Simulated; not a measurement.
# SbMo: LDA, GGA and meta-GGA on one cell, part 2 of 2

How much do pressure and electronic structure of SbMo hang on the functional? The cell is held and solved under LDA, PBEsol, r²SCAN. Some runs scale the volume too.

Several functionals; a cell built from a prototype (rocksalt type), not taken from measurement. Earlier steps stand in the parts before.

### 7 PBEsol, PAW, volume × 0.96

Input file input.yaml:

```yaml
crystal:
  lattice:
    - [0.0, 2.7229356294, 2.7229356294]
    - [2.7229356294, 0.0, 2.7229356294]
    - [2.7229356294, 2.7229356294, 0.0]
  atoms:
    - { symbol: Mo, position: [0.0, 0.0, 0.0] }
    - { symbol: Sb, position: [0.5, 0.5, 0.5] }
kpoints:
  mp_grid: { grid: [10, 10, 10] }
scf:
  occupations: { method: fermi_dirac, width: 0.03 }
hamiltonian:
  xc: pbesol
  pseudopotentials: { kind: paw }
output:
  forces: true
  stress: true
  eigenvalues: true
  efg: { contact_densities: true }
```

Started as:

```sh
$ dft run input.yaml --threads 1 --pin off --max-ram 2048MiB --backend cpu --events-out ev --progress --plain --runs-dir out
```

The log of the run (excerpt; [...] marks lines left out):

```text
Mo, Sb: output.efg is read without spin–orbit coupling, which moves field gradients at and beside such atoms by some per cent and up to a factor of two; PAW files take it under magnetization.noncollinear and magnetization.spin_orbit
[...]
Pseudopotentials: kind: paw
Pseudopotential: Mo, paw, valence charge 14, recommended cutoff 420 eV (normal)
Pseudopotential: Sb, paw, valence charge 15, recommended cutoff 420 eV (normal)
Functional definition: PBEsol
[...]
Crystal: 2 atoms, lattice volume = 40.378 Å³
Basis set: ecut = 420 eV, 749 PW (Γ), exchange–correlation on 54×54×54 points (8 copies of the dense FFT grid, shifted against one another)
Bands: 19, of which v1, the nominal top of the filled ones, is band 15 counted from 1 (14 counted from 0)
Symmetry: 48 space group operations
Space group: Fm-3m (ITA 225), of the structure as read, at distance tolerance 3.4e-5 Å
k-points: 47 of 1000
[...]
  atom   1  Mo    -0.00000000     0.00000000     0.00000000
  atom   2  Sb     0.00000000     0.00000000     0.00000000
[...]
--- Stress (GPa, compression-positive) ---
        0.333593       0.000000       0.000000
        0.000000       0.333593       0.000000
        0.000000       0.000000       0.333593
  P = ⅓ Tr σ = 0.3336 GPa (3.336 kbar)
--- PAW observables at the nuclei: V_zz in 10²¹ V/m², potentials from the cell's mean, atoms counted from 1 ---
  atom   1  Mo V_zz =    -0.000000   η = 0.0000   by run symmetry: forbidden
            electrostatic potential = -6358.323393 V   contact ρ = 594280.576028 e/Å³
  atom   2  Sb V_zz =    -0.000000   η = 0.0000   by run symmetry: forbidden
            electrostatic potential = -8416.139317 V   contact ρ = 1348114.270851 e/Å³
--- Band table (eV; the first three rows and the last of 47) ---
  k-point 0: bands = ["-44.8729", "-19.0314", "-19.0314", "-19.0314", "-13.1676", "-13.1676", "-13.1020", "-13.1020", "-13.1020", "3.7017", "14.4523", "14.4523", "14.4523", "14.9277", "14.9277", "17.1789", "17.1789", "17.1789", "22.7935"]
[...]
```

Wall time 3.6 s (1 thread of Arm Neoverse V2, shared host).

This run gives: pressure 0.33 GPa; no gap.

### 8 r²SCAN, LAPW

Input file input.yaml:

```yaml
crystal:
  lattice:
    - [0.0, 2.7602407532, 2.7602407532]
    - [2.7602407532, 0.0, 2.7602407532]
    - [2.7602407532, 2.7602407532, 0.0]
  atoms:
    - { symbol: Mo, position: [0.0, 0.0, 0.0] }
    - { symbol: Sb, position: [0.5, 0.5, 0.5] }
kpoints:
  mp_grid: { grid: [10, 10, 10] }
  band_path:
    path:
      - [0.0, 0.0, 0.0]
      - [0.5, 0.0, 0.5]
      - [0.625, 0.25, 0.625]
      - [0.375, 0.375, 0.75]
      - [0.0, 0.0, 0.0]
      - [0.5, 0.5, 0.5]
      - [0.5, 0.25, 0.75]
      - [0.5, 0.0, 0.5]
    npoints: 5
scf:
  occupations: { method: fermi_dirac, width: 0.03 }
hamiltonian:
  xc: r2scan
  pseudopotentials: { kind: all_electron, lapw: { basis_error: 0.001 } }
output:
  forces: true
  stress: true
  eigenvalues: true
```

Started as:

```sh
$ dft run input.yaml --threads 1 --pin off --max-ram 2048MiB --backend cpu --events-out ev --progress --plain --runs-dir out
```

The log of the run (excerpt; [...] marks lines left out):

```text
LAPW: plane waves up to 8.153 Å⁻¹, error target 1.0e-3 eV per atom; small_component_spin mean_spin; Mo in spheres of 1.360 Å, 30 of its electrons in bands, Dirac shells []; Sb in spheres of 1.400 Å, 23 of its electrons in bands, Dirac shells []
[...]
[... 3 set-up lines as earlier in the session ...]
Functional definition: r2SCAN
[...]
Crystal: 2 atoms, lattice volume = 42.060 Å³
Basis set: ecut = 253.27906929605174 eV, 387 PW (Γ), exchange–correlation at level 3
Bands: 32, of which v1, the nominal top of the filled ones, is band 27 counted from 1 (26 counted from 0)
[... 2 set-up lines as earlier in the session ...]
k-points: 47 of 1000
[...]
the basis was enlarged: its passes take 895.5 KiB over the memory plan, 1 of 1 planned eigensolver slots
[...]
SCF iter   9: F=-286585.091318 eV  HF=-286585.091318 eV  |F-HF|=1.72e-8  |Δ(HF+E_count)|=   3.52e-8  Δρ=1.05e-5  dr2=5.39e-8  dr2_τ=5.76e-8  ethr=2.25e-9  ⟨swp⟩=2.4  Hψ=4391  notcnv=0
[...]
NSCF: frozen V_eff on 36 k-points
SCF converged after 9 iterations
Free energy (F): -286585.091318 eV
[...]
E sigma→0 (E₀):  -286585.086492 eV
Entropy (-TS):   -0.009651 eV (-4.826 meV/atom)
Fermi energy:    18.066162 eV
[...]
--- Forces (eV/Å), atoms counted from 1 ---
  atom   1  Mo    -0.00000000     0.00000000    -0.00000000
  atom   2  Sb     0.00000000     0.00000000    -0.00000000
[...]
--- Stress (GPa, compression-positive) ---
       -1.640140       0.000000      -0.000000
        0.000000      -1.640140       0.000000
       -0.000000       0.000000      -1.640140
  P = ⅓ Tr σ = -1.6401 GPa (-16.401 kbar)
--- Band table (eV; the first three rows and the last of 47) ---
[...]
```

Run time: 22 s. Hardware: 1 thread of Arm Neoverse V2, shared host.

In short: pressure -1.64 GPa; no gap.

### 9 r²SCAN, PAW

Changes to input.yaml since step 8:

```diff
@@ -25,3 +25,3 @@
   xc: r2scan
-  pseudopotentials: { kind: all_electron, lapw: { basis_error: 0.001 } }
+  pseudopotentials: { kind: paw }
 output:
@@ -30 +30,2 @@
   eigenvalues: true
+  efg: { contact_densities: true }
```

Started as:

```sh
$ dft run input.yaml --threads 1 --pin off --max-ram 2048MiB --backend cpu --events-out ev --progress --plain --runs-dir out
```

The log of the run (excerpt; [...] marks lines left out):

```text
Mo, Sb: output.efg is read without spin–orbit coupling, which moves field gradients at and beside such atoms by some per cent and up to a factor of two; PAW files take it under magnetization.noncollinear and magnetization.spin_orbit
[...]
[... 1 set-up line as earlier in the session ...]
Pseudopotential: Mo, paw, valence charge 14, recommended cutoff 500 eV (meta_gga)
Pseudopotential: Sb, paw, valence charge 15, recommended cutoff 500 eV (meta_gga)
[... 1 set-up line as earlier in the session ...]
[...]
Crystal: 2 atoms, lattice volume = 42.060 Å³
Basis set: ecut = 500 eV, 1067 PW (Γ), exchange–correlation on 120×120×120 points (64 copies of the dense FFT grid, shifted against one another)
Bands: 19, of which v1, the nominal top of the filled ones, is band 15 counted from 1 (14 counted from 0)
[... 2 set-up lines as earlier in the session ...]
[...]
  atom   2  Sb     0.00000000    -0.00000000    -0.00000000
[...]
--- Stress (GPa, compression-positive) ---
       -1.619244      -0.000000       0.000000
       -0.000000      -1.619244      -0.000000
        0.000000      -0.000000      -1.619244
  P = ⅓ Tr σ = -1.6192 GPa (-16.192 kbar)
--- PAW observables at the nuclei: V_zz in 10²¹ V/m², potentials from the cell's mean, atoms counted from 1 ---
  atom   1  Mo V_zz =    -0.000000   η = 0.0000   by run symmetry: forbidden
            electrostatic potential = -6356.778440 V   contact ρ = 594803.322964 e/Å³
  atom   2  Sb V_zz =    -0.000000   η = 0.0000   by run symmetry: forbidden
            electrostatic potential = -8415.691712 V   contact ρ = 1349198.395245 e/Å³
--- Band table (eV; the first three rows and the last of 47) ---
  k-point 0: bands = ["-47.6164", "-21.0180", "-21.0180", "-21.0180", "-14.6964", "-14.6964", "-14.6323", "-14.6323", "-14.6323", "2.7783", "13.8393", "13.8393", "13.8393", "14.2308", "14.2308", "16.4087", "16.4087", "16.4087", "22.5704"]
[...]
```

Run time: 8.2 s. Hardware: 1 thread of Arm Neoverse V2, shared host.

Result: pressure -1.62 GPa; no gap.

### 10 r²SCAN, LAPW, volume × 1.04

Input file input.yaml:

```yaml
crystal:
  lattice:
    - [0.0, 2.7965638759, 2.7965638759]
    - [2.7965638759, 0.0, 2.7965638759]
    - [2.7965638759, 2.7965638759, 0.0]
  atoms:
    - { symbol: Mo, position: [0.0, 0.0, 0.0] }
    - { symbol: Sb, position: [0.5, 0.5, 0.5] }
kpoints:
  mp_grid: { grid: [10, 10, 10] }
scf:
  occupations: { method: fermi_dirac, width: 0.03 }
hamiltonian:
  xc: r2scan
  pseudopotentials: { kind: all_electron, lapw: { basis_error: 0.001 } }
output:
  forces: true
  stress: true
  eigenvalues: true
```

Started as:

```sh
$ dft run input.yaml --threads 1 --pin off --max-ram 2048MiB --backend cpu --events-out ev --progress --plain --runs-dir out
```

The log of the run (excerpt; [...] marks lines left out):

```text
LAPW: plane waves up to 8.031 Å⁻¹, error target 1.0e-3 eV per atom; small_component_spin mean_spin; Mo in spheres of 1.380 Å, 30 of its electrons in bands, Dirac shells []; Sb in spheres of 1.417 Å, 23 of its electrons in bands, Dirac shells []
[...]
[... 4 set-up lines as earlier in the session ...]
[...]
Crystal: 2 atoms, lattice volume = 43.743 Å³
Basis set: ecut = 245.7369492287595 eV, 387 PW (Γ), exchange–correlation at level 3
Bands: 32, of which v1, the nominal top of the filled ones, is band 27 counted from 1 (26 counted from 0)
[... 2 set-up lines as earlier in the session ...]
k-points: 47 of 1000
[...]
the basis was enlarged: its passes take 895.5 KiB over the memory plan, 1 of 1 planned eigensolver slots
[...]
SCF iter   9: F=-286585.049734 eV  HF=-286585.049734 eV  |F-HF|=3.54e-8  |Δ(HF+E_count)|=   4.31e-9  Δρ=1.14e-5  dr2=7.28e-8  dr2_τ=5.44e-8  ethr=2.49e-9  ⟨swp⟩=2.6  Hψ=4410  notcnv=0
[...]
SCF converged after 9 iterations
Free energy (F): -286585.049734 eV
[...]
E sigma→0 (E₀):  -286585.044460 eV
Entropy (-TS):   -0.010547 eV (-5.273 meV/atom)
Fermi energy:    17.221687 eV
[...]
--- Forces (eV/Å), atoms counted from 1 ---
  atom   1  Mo    -0.00000000    -0.00000000     0.00000000
  atom   2  Sb     0.00000000    -0.00000000     0.00000000
[...]
--- Stress (GPa, compression-positive) ---
       -6.105398      -0.000000      -0.000000
       -0.000000      -6.105398       0.000000
       -0.000000       0.000000      -6.105398
  P = ⅓ Tr σ = -6.1054 GPa (-61.054 kbar)
--- Band table (eV; the first three rows and the last of 47) ---
[...]
```

Run time: 19 s. Hardware: 1 thread of Arm Neoverse V2, shared host.

In short: pressure -6.11 GPa; no gap.

### 11 r²SCAN, PAW, volume × 1.04

Changes to input.yaml since step 10:

```diff
@@ -14,3 +14,3 @@
   xc: r2scan
-  pseudopotentials: { kind: all_electron, lapw: { basis_error: 0.001 } }
+  pseudopotentials: { kind: paw }
 output:
@@ -19 +19,2 @@
   eigenvalues: true
+  efg: { contact_densities: true }
```

Started as:

```sh
$ dft run input.yaml --threads 1 --pin off --max-ram 2048MiB --backend cpu --events-out ev --progress --plain --runs-dir out
```

The log of the run (excerpt; [...] marks lines left out):

```text
Mo, Sb: output.efg is read without spin–orbit coupling, which moves field gradients at and beside such atoms by some per cent and up to a factor of two; PAW files take it under magnetization.noncollinear and magnetization.spin_orbit
[...]
[... 4 set-up lines as earlier in the session ...]
[...]
Crystal: 2 atoms, lattice volume = 43.743 Å³
Basis set: ecut = 500 eV, 1067 PW (Γ), exchange–correlation on 120×120×120 points (64 copies of the dense FFT grid, shifted against one another)
Bands: 19, of which v1, the nominal top of the filled ones, is band 15 counted from 1 (14 counted from 0)
[... 2 set-up lines as earlier in the session ...]
[...]
  atom   2  Sb     0.00000000     0.00000000     0.00000000
[...]
--- Stress (GPa, compression-positive) ---
       -6.091415       0.000000       0.000000
       -0.000000      -6.091415      -0.000000
       -0.000000       0.000000      -6.091415
  P = ⅓ Tr σ = -6.0914 GPa (-60.914 kbar)
--- PAW observables at the nuclei: V_zz in 10²¹ V/m², potentials from the cell's mean, atoms counted from 1 ---
  atom   1  Mo V_zz =    -0.000000   η = 0.0000   by run symmetry: forbidden
            electrostatic potential = -6355.838496 V   contact ρ = 594802.555733 e/Å³
  atom   2  Sb V_zz =    +0.000000   η = 0.0000   by run symmetry: forbidden
            electrostatic potential = -8414.848679 V   contact ρ = 1349199.714181 e/Å³
--- Band table (eV; the first three rows and the last of 47) ---
  k-point 0: bands = ["-48.3919", "-21.7801", "-21.7801", "-21.7801", "-15.3800", "-15.3800", "-15.3224", "-15.3224", "-15.3224", "2.2925", "13.1946", "13.1946", "13.1946", "13.5366", "13.5366", "15.5735", "15.5735", "15.5735", "21.3415"]
[...]
```

Run time: 6.7 s. Hardware: 1 thread of Arm Neoverse V2, shared host.

In short: pressure -6.09 GPa; no gap.

### 12 Comparison

| run | pressure (GPa) | SCF cycles, all passes |
| --- | --- | --- |
| LDA, LAPW | -7.45 | 9 |
| LDA, PAW | -7.49 | 6 |
| PBEsol, LAPW | -4.88 | 9 |
| PBEsol, PAW | -4.90 | 6 |
| PBEsol, LAPW, volume × 0.96 | 0.35 | 9 |
| PBEsol, PAW, volume × 0.96 | 0.33 | 6 |
| r²SCAN, LAPW | -1.64 | 9 |
| r²SCAN, PAW | -1.62 | 7 |
| r²SCAN, LAPW, volume × 1.04 | -6.11 | 9 |
| r²SCAN, PAW, volume × 1.04 | -6.09 | 7 |

### 13 Results

The summary covers parts 1 to 2.

```
                             quantity      value
                 pressure, LDA (LAPW)  -7.45 GPa
              pressure, PBEsol (LAPW)  -4.88 GPa
              pressure, r²SCAN (LAPW)  -1.64 GPa
pressure, PBEsol, LAPW, volume × 0.96   0.35 GPa
pressure, r²SCAN, LAPW, volume × 1.04  -6.11 GPa
```

**Reading.** At the same cell the pressure rises in the order LDA (-7.4 GPa) < PBEsol (-4.9 GPa) < r²SCAN (-1.6 GPa) (LAPW): the lower it is, the smaller the cell that the functional wants. A straight line through the two PBEsol volumes puts zero pressure near 20.24 Å³/atom. A straight line through the two r²SCAN volumes puts zero pressure near 20.72 Å³/atom. Over the pairs set side by side here (LDA, PBEsol, PBEsol, r²SCAN, r²SCAN), PAW stays within 0.04 GPa of LAPW. Spin-orbit coupling is left out, though the cell holds Sb; in elements this heavy it can shift bands and gaps by tenths of an eV.
